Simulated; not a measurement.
# interstitial H in Hf: molecular dynamics, part 2 of 2

Aim: see whether the interstitial stays in its void or moves on. The start is relaxed first. Runs: 130 steps of 0.5 fs under a Langevin thermostat at 1500 K; 110 steps of 0.75 fs under a Langevin thermostat at 2100 K. The host cell (hcp) has 12 atoms; the extra atom is the last.

DFT LDA, plane waves, PAW, scalar-relativistic, no spin polarisation. The steps go on from the part before.

### 8 Run 2

110 steps of 0.75 fs under a Langevin thermostat at 2100 K, starting from the last frame of an earlier run, with new velocities.

input.yaml reads:

```yaml
crystal:
  lattice:
    - [6.4, 0.0, 0.0]
    - [-4.8, 8.313844, 0.0]
    - [0.0, 0.0, 5.0624]
  atoms:
    - { symbol: Hf, position: [-0.02295747, 0.00410638, 0.02378048] }
    - { symbol: Hf, position: [0.15166192, 0.24861413, 0.4762999] }
    - { symbol: Hf, position: [-0.00483736, 0.33139269, -0.01552097] }
    - { symbol: Hf, position: [0.13942342, 0.54134781, 0.54208594] }
    - { symbol: Hf, position: [-0.01616875, 0.66318362, -0.02649584] }
    - { symbol: Hf, position: [0.14616987, 0.88382527, 0.52571529] }
    - { symbol: Hf, position: [0.5076484, 0.00668036, 0.01141362] }
    - { symbol: Hf, position: [0.67543974, 0.21461978, 0.52928928] }
    - { symbol: Hf, position: [0.50908034, 0.34060852, -0.01669532] }
    - { symbol: Hf, position: [0.6708723, 0.55234191, 0.52808078] }
    - { symbol: Hf, position: [0.49432982, 0.66129671, -0.00944662] }
    - { symbol: Hf, position: [0.67795224, 0.88036875, 0.53165941] }
    - { symbol: H, position: [0.30372369, 0.78053724, 0.66299324] }
basis:
  ecutwfc: 420.0
kpoints:
  mp_grid: { grid: [3, 2, 3] }
hamiltonian:
  xc: lda
scf:
  occupations: { method: fermi_dirac, width: 0.05 }
  lower_state_search: "off"
md:
  timestep: 0.75
  n_steps: 110
  ensemble: nvt_langevin
  temperature: 2100.0
  initial_velocities: maxwell_boltzmann
  seed: 131209
  friction: 0.02
```

Run with:

```sh
$ dft run input.yaml --threads 4 --pin off --max-ram 10240MiB --backend cpu --events-out ev --progress --plain --runs-dir out
```

The program printed, shortened:

```text
Warning: md: disabling space-group detection — thermal motion breaks the input geometry's symmetry, so no spatial operation reduces the k-mesh or symmetrises the density; time reversal is kept, so that k and −k are solved as one point where they differ and the mesh holds both, and exact [...]
Warning: RAYON_NUM_THREADS=4 ignored (pool sized by the plan → 4); use --threads N
[...]
Pseudopotentials: kind: paw
Pseudopotential: Hf, paw, valence charge 26, recommended cutoff 420 eV (normal), Hf.paw
Pseudopotential: H, paw, valence charge 1, recommended cutoff 420 eV (normal), H.paw
Functional definition: SPW92
[...]
Crystal: 13 atoms, lattice volume = 269.363 Å³
Basis set: ecut = 420 eV, 5259 PW (Γ)
Bands: 188, of which v1, the nominal top of the filled ones, is band 157 counted from 1 (156 counted from 0)
Symmetry: 1 space group operations
k-points: 10 of 18 (time reversal used)
[...]
SCF iter   1: F=—  HF=-185736.278838 eV  |F-HF|=—  |Δ(HF+E_count)|=         —  Δρ=6.48e-3  dr2=1.90e-1  ethr=1.77e-3  ⟨swp⟩=4.9  Hψ=5386  notcnv=0  defer=81
[...]
md step     0: t =     0.00 fs  T =  1938.5 K  F+E_penalty+E_count = -185736.24900557 eV  E_kin = 3.257352 eV  (11 SCF iters)
[...]
md step     7: t =     5.25 fs  T =  2002.9 K  F+E_penalty+E_count = -185736.37998228 eV  E_kin = 3.365676 eV  (7 SCF iters)
[...]
md step    14: t =    10.50 fs  T =  2083.2 K  F+E_penalty+E_count = -185736.34553700 eV  E_kin = 3.500527 eV  (7 SCF iters)
[...]
md step    21: t =    15.75 fs  T =  2263.9 K  F+E_penalty+E_count = -185736.13363363 eV  E_kin = 3.804278 eV  (7 SCF iters)
[...]
md step    27: t =    20.25 fs  T =  2241.0 K  F+E_penalty+E_count = -185736.46580741 eV  E_kin = 3.765698 eV  (7 SCF iters)
md step    28: t =    21.00 fs  T =  2190.9 K  F+E_penalty+E_count = -185736.49479999 eV  E_kin = 3.681475 eV  (6 SCF iters)
```

### 9 The output, continued: dynamics from the last frame of the run before

Output, continued, shortened:

```text
md step    29: t =    21.75 fs  T =  2173.4 K  F+E_penalty+E_count = -185736.50926619 eV  E_kin = 3.652169 eV  (6 SCF iters)
[...]
md step    49: t =    36.75 fs  T =  2072.9 K  F+E_penalty+E_count = -185736.13126760 eV  E_kin = 3.483206 eV  (6 SCF iters)
[...]
md step    69: t =    51.75 fs  T =  3076.9 K  F+E_penalty+E_count = -185736.08830850 eV  E_kin = 5.170416 eV  (7 SCF iters)
[...]
md step    89: t =    66.75 fs  T =  2174.6 K  F+E_penalty+E_count = -185735.78776906 eV  E_kin = 3.654234 eV  (6 SCF iters)
[...]
md step   109: t =    81.75 fs  T =  1859.9 K  F+E_penalty+E_count = -185734.87680496 eV  E_kin = 3.125358 eV  (6 SCF iters)
[...]
md step   110: t =    82.50 fs  T =  1960.7 K  F+E_penalty+E_count = -185734.88155688 eV  E_kin = 3.294740 eV  (8 SCF iters)
SCF converged after 8 iterations
Free energy (F): -185734.881557 eV
[...]
E sigma→0 (E₀):  -185734.818204 eV
Entropy (-TS):   -0.126706 eV (-9.747 meV/atom)
Fermi energy:    19.384552 eV
[...]
--- Forces (eV/Å), atoms counted from 1 ---
  atom   1  Hf     1.03767038     1.24308133    -0.60542622
  atom   2  Hf    -0.28064672    -0.30686691    -0.03431996
  atom   3  Hf    -0.35722220     0.10538990    -0.19694952
  atom   4  Hf    -0.85287837     0.01333220    -0.03299947
  atom   5  Hf     0.59597166    -0.70614816     0.21701679
  atom   6  Hf    -2.91367824    -1.95996046     0.28845721
  atom   7  Hf    -0.85701980     1.13404925    -2.60301089
  atom   8  Hf     0.58422297     3.43468121     1.27291800
[...]
--- MD trajectory: 110 steps, t = 0.0 → 82.5 fs ---
  final state: T = 1960.7 K   F+E_penalty+E_count = -185734.88155688 eV   E_kin = 3.294740 eV
```

It took 25 min on 4 threads of Arm Neoverse V2, shared host; peak memory 1.5 GiB.

### 10 Frames and traces

The trajectory, every 6 steps (energies from step 0); msd is the mean square displacement from the start, the centre of mass held:

```csv
time (fs),T (K),potential energy change (meV/atom),msd H (Å²),msd Hf (Å²)
0.0,1938,0.0,0.000,0.000
4.5,2009,-10.6,0.074,0.001
9.0,1913,-7.8,0.312,0.002
13.5,2135,5.2,0.731,0.005
18.0,2308,-4.4,0.675,0.008
22.5,2225,-20.0,0.443,0.012
27.0,2149,-5.2,0.429,0.017
31.5,1958,10.3,0.514,0.022
36.0,2099,8.3,0.701,0.027
40.5,2143,12.9,0.894,0.033
45.0,2989,11.0,0.877,0.040
49.5,2993,7.7,0.820,0.049
54.0,2860,21.7,0.801,0.059
58.5,2718,28.8,0.693,0.069
63.0,2328,41.5,0.538,0.080
67.5,1964,37.2,0.431,0.091
72.0,1847,52.3,0.445,0.101
76.5,1824,74.1,0.618,0.110
81.0,1837,105.1,0.968,0.120
82.5,1961,105.2,1.009,0.123
```

time (fs), T (K) and a bar:
```
      0.0       1938 ####
      3.8       2005 ######
      7.5       1719 
     10.5       2083 #######
     14.2       2069 #######
     18.0       2308 ############
     21.8       2173 #########
     24.8       2337 ############
     28.5       1952 #####
     32.2       1986 #####
     36.0       2099 ########
     39.8       2154 #########
     42.8       2420 ##############
     46.5       3206 ##############################
     50.2       3118 ############################
     54.0       2860 #######################
     57.8       2835 #######################
     60.8       2659 ###################
     64.5       2386 #############
     68.2       1901 ####
     72.0       1847 ###
     75.0       1815 ##
     78.8       1954 #####
     82.5       1961 #####
```

### 11 Positions and forces

Extended XYZ, with forces in eV/Å:

```xyz
13
Lattice="6.400 0.000 0.000 -4.800 8.314 0.000 0.000 0.000 5.062" Properties=species:S:1:pos:R:3:forces:R:3 pbc="T T T" time_fs=10.5 T=2083 dE=-0.0965
Hf   -0.178    0.007    0.081    0.924    0.277   -0.058
Hf   -0.176    2.036    2.409    1.235   -1.186    0.509
Hf   -1.592    2.786   -0.054   -0.244   -0.139    0.729
Hf   -1.684    4.522    2.745   -0.206   -0.502   -2.038
Hf   -3.299    5.561   -0.165    0.109   -0.109    1.927
Hf   -3.260    7.335    2.691    0.181    1.108   -0.725
Hf    3.259    0.053    0.054   -0.613   -0.015    0.499
Hf    3.288    1.723    2.702   -0.653    0.270   -0.850
Hf    1.641    2.818   -0.095   -0.150   -0.617    0.687
Hf    1.575    4.588    2.716   -0.091   -0.168   -1.885
Hf   -0.017    5.518   -0.036    0.234   -0.037    0.915
Hf    0.080    7.353    2.649   -0.465   -0.036   -0.096
H    -1.395    6.086    3.718   -0.261    1.154    0.385
13
Lattice="6.400 0.000 0.000 -4.800 8.314 0.000 0.000 0.000 5.062" Properties=species:S:1:pos:R:3:forces:R:3 pbc="T T T" time_fs=21.0 T=2191 dE=-0.2458
Hf   -0.184   -0.015    0.067    1.077    0.577   -0.184
Hf   -0.106    2.015    2.427    0.694   -1.021    0.489
Hf   -1.552    2.823   -0.016   -0.407   -0.175    0.262
Hf   -1.677    4.578    2.750    0.038   -0.096   -1.207
Hf   -3.304    5.601   -0.181   -0.107   -0.415    2.129
Hf   -3.172    7.354    2.694   -0.219    1.021   -0.852
Hf    3.272    0.058    0.052   -0.593   -0.211    0.532
Hf    3.278    1.664    2.712   -0.304    0.808   -0.711
Hf    1.636    2.822   -0.093    0.061   -0.703    0.803
Hf    1.516    4.563    2.754    0.024    0.238   -1.992
Hf    0.000    5.546   -0.006    0.099    0.028    0.955
Hf    0.066    7.386    2.602   -0.030   -0.247    0.184
H    -1.510    6.416    4.001   -0.332    0.195   -0.408
13
Lattice="6.400 0.000 0.000 -4.800 8.314 0.000 0.000 0.000 5.062" Properties=species:S:1:pos:R:3:forces:R:3 pbc="T T T" time_fs=30.8 T=1962 dE=0.1210
Hf   -0.187   -0.045    0.071    0.952    0.912   -0.337
Hf   -0.052    2.021    2.447    0.340   -1.102    0.445
Hf   -1.526    2.829    0.023   -0.580   -0.045   -0.135
Hf   -1.680    4.623    2.738   -0.035   -0.348   -0.956
Hf   -3.317    5.638   -0.170   -0.170   -0.587    1.816
Hf   -3.107    7.405    2.679   -1.324    1.257   -1.772
Hf    3.276    0.048    0.080   -0.620   -0.011    0.538
Hf    3.271    1.626    2.733   -0.159    1.297   -0.594
Hf    1.625    2.850   -0.066    0.316   -0.849    0.946
Hf    1.461    4.526    2.777    0.316    0.769   -1.944
Hf    0.015    5.580    0.037   -0.141   -0.077    0.691
Hf    0.084    7.419    2.567    0.040   -0.420    0.374
H    -2.002    6.816    3.960    1.066   -0.795    0.927
13
Lattice="6.400 0.000 0.000 -4.800 8.314 0.000 0.000 0.000 5.062" Properties=species:S:1:pos:R:3:forces:R:3 pbc="T T T" time_fs=41.2 T=2338 dE=0.1689
Hf   -0.191   -0.070    0.091    1.124    1.131   -0.532
Hf   -0.008    2.010    2.495    0.123   -1.209    0.353
Hf   -1.522    2.797    0.076   -0.637    0.133   -0.388
Hf   -1.711    4.633    2.715   -0.015   -0.437   -0.539
Hf   -3.352    5.648   -0.129   -0.659   -1.081    1.665
Hf   -3.028    7.451    2.668   -0.511    0.234   -0.232
Hf    3.287    0.035    0.114   -0.547    0.373    0.569
Hf    3.280    1.603    2.740   -0.117    1.560   -0.372
Hf    1.603    2.881   -0.033    0.590   -0.967    0.953
Hf    1.391    4.508    2.788    0.659    1.051   -1.819
Hf    0.036    5.598    0.068   -0.870   -0.127    0.480
Hf    0.116    7.452    2.534    0.301   -0.539    0.693
H    -1.983    6.725    4.293    0.558   -0.121   -0.830
13
Lattice="6.400 0.000 0.000 -4.800 8.314 0.000 0.000 0.000 5.062" Properties=species:S:1:pos:R:3:forces:R:3 pbc="T T T" time_fs=51.8 T=3077 dE=0.1607
Hf   -0.192   -0.076    0.108    1.527    1.087   -0.820
Hf    0.022    1.991    2.557   -0.051   -1.217    0.241
Hf   -1.528    2.761    0.127   -0.617    0.201   -0.388
Hf   -1.725    4.649    2.680   -0.231   -0.217    0.032
Hf   -3.396    5.667   -0.058    0.071   -0.707    0.768
Hf   -2.929    7.491    2.672   -0.965   -0.254   -0.048
Hf    3.317    0.007    0.175   -0.904   -0.062   -0.418
Hf    3.265    1.590    2.724    0.065    1.808    0.036
Hf    1.587    2.901    0.044    0.781   -0.880    0.647
Hf    1.310    4.510    2.777    1.207    1.129   -1.215
Hf    0.034    5.598    0.109   -0.730   -0.440    0.526
Hf    0.132    7.481    2.491    0.584   -0.722    1.309
H    -1.548    6.346    4.261   -0.737    0.275   -0.670
13
Lattice="6.400 0.000 0.000 -4.800 8.314 0.000 0.000 0.000 5.062" Properties=species:S:1:pos:R:3:forces:R:3 pbc="T T T" time_fs=61.5 T=2459 dE=0.5343
Hf   -0.179   -0.097    0.105    1.522    1.110   -0.934
Hf    0.037    1.933    2.616    0.011   -0.997    0.184
Hf   -1.525    2.739    0.159   -0.620    0.044   -0.273
Hf   -1.732    4.643    2.653   -0.626   -1.220   -1.157
Hf   -3.441    5.672   -0.018    0.498   -0.787    0.416
Hf   -2.864    7.552    2.655   -1.560   -1.175    0.260
Hf    3.345   -0.022    0.239   -1.083    0.457   -1.229
Hf    3.263    1.578    2.696    0.254    2.324    0.314
Hf    1.582    2.900    0.124    0.769   -0.725    0.329
Hf    1.246    4.507    2.748    1.544    1.028   -0.697
Hf    0.027    5.580    0.152   -1.282   -0.340   -0.073
Hf    0.137    7.511    2.460    0.941   -1.045    1.726
H    -1.653    5.918    3.920   -0.368    1.326    1.133
13
Lattice="6.400 0.000 0.000 -4.800 8.314 0.000 0.000 0.000 5.062" Properties=species:S:1:pos:R:3:forces:R:3 pbc="T T T" time_fs=72.0 T=1847 dE=0.6804
Hf   -0.164   -0.120    0.067    1.350    1.192   -0.894
Hf    0.059    1.865    2.648   -0.170   -0.641    0.065
Hf   -1.522    2.729    0.191   -0.543    0.136   -0.210
Hf   -1.746    4.623    2.610   -0.725    0.209    0.175
Hf   -3.470    5.689   -0.009    0.038   -0.973    0.655
Hf   -2.818    7.606    2.630   -2.390   -1.672    0.427
Hf    3.368   -0.006    0.293   -1.332    0.105   -2.594
Hf    3.261    1.576    2.659    0.492    2.970    0.806
Hf    1.584    2.877    0.174    0.760   -0.707    0.042
Hf    1.192    4.497    2.704    1.649    1.068   -0.151
Hf   -0.007    5.550    0.173   -1.059   -0.238   -0.310
Hf    0.134    7.517    2.424    1.430   -1.264    2.040
H    -1.957    6.496    4.072    0.502   -0.184   -0.051
13
Lattice="6.400 0.000 0.000 -4.800 8.314 0.000 0.000 0.000 5.062" Properties=species:S:1:pos:R:3:forces:R:3 pbc="T T T" time_fs=82.5 T=1961 dE=1.3674
Hf   -0.134   -0.137    0.006    1.038    1.243   -0.605
Hf    0.100    1.803    2.662   -0.281   -0.307   -0.034
Hf   -1.515    2.736    0.195   -0.357    0.105   -0.197
Hf   -1.763    4.602    2.578   -0.853    0.013   -0.033
Hf   -3.472    5.688    0.012    0.596   -0.706    0.217
Hf   -2.776    7.643    2.608   -2.914   -1.960    0.288
Hf    3.384    0.026    0.315   -0.857    1.134   -2.603
Hf    3.276    1.592    2.604    0.584    3.435    1.273
Hf    1.607    2.841    0.201    0.708   -0.530   -0.174
Hf    1.139    4.516    2.685    1.782    0.902    0.116
Hf   -0.035    5.515    0.188   -0.780   -0.047   -0.492
Hf    0.136    7.534    2.391    1.593   -1.663    2.182
H    -1.987    7.096    4.194   -0.259   -1.621    0.062
```

On run 2: Against a set 2100 K the second half averages 2402 K, going from 2338 to 1961 K over that half. The farthest move is 1.00 Å against a mean nearest distance of 2.6 Å: a large displacement, and the run is too short to tell whether atoms leave their places. The interstitial H13 strays up to 1.01 Å from where this run began and ends 1.01 Å from it (the host's drift taken out).

### 12 Outcome

The summary covers parts 1 to 2.

| quantity | value |
| --- | --- |
| relaxation of the start | 2 moves, 0.085 eV lower |
| run 1: length | 130 steps of 0.5 fs |
| run 1: temperature, first and last step | 1385 and 1490 K |
| run 1: temperature, second half | mean 1383 K, from 1057 to 1751 K |
| run 1: potential energy, second half | +76 meV/atom from this run's first step |
| run 1: mean square displacement, second half | H 0.194, Hf 0.021 Å² |
| run 2: length | 110 steps of 0.75 fs |
| run 2: temperature, first and last step | 1938 and 1961 K |
| run 2: temperature, second half | mean 2402 K, from 1724 to 3289 K |
| run 2: potential energy, second half | +40 meV/atom from this run's first step |
| run 2: mean square displacement, second half | H 0.695, Hf 0.077 Å² |

**Reading.** Mean temperatures of the second halves: 1383 K, 2402 K. In the last run: the interstitial H13 strays up to 1.01 Å from where this run began and ends 1.01 Å from it (the host's drift taken out). Averages from a run of 82 fs with 13 atoms are rough. The nuclei move classically, without zero-point motion, which matters most for hydrogen. The cell holds an odd number of electrons and spin is off, so an unpaired electron is smeared over both spins.
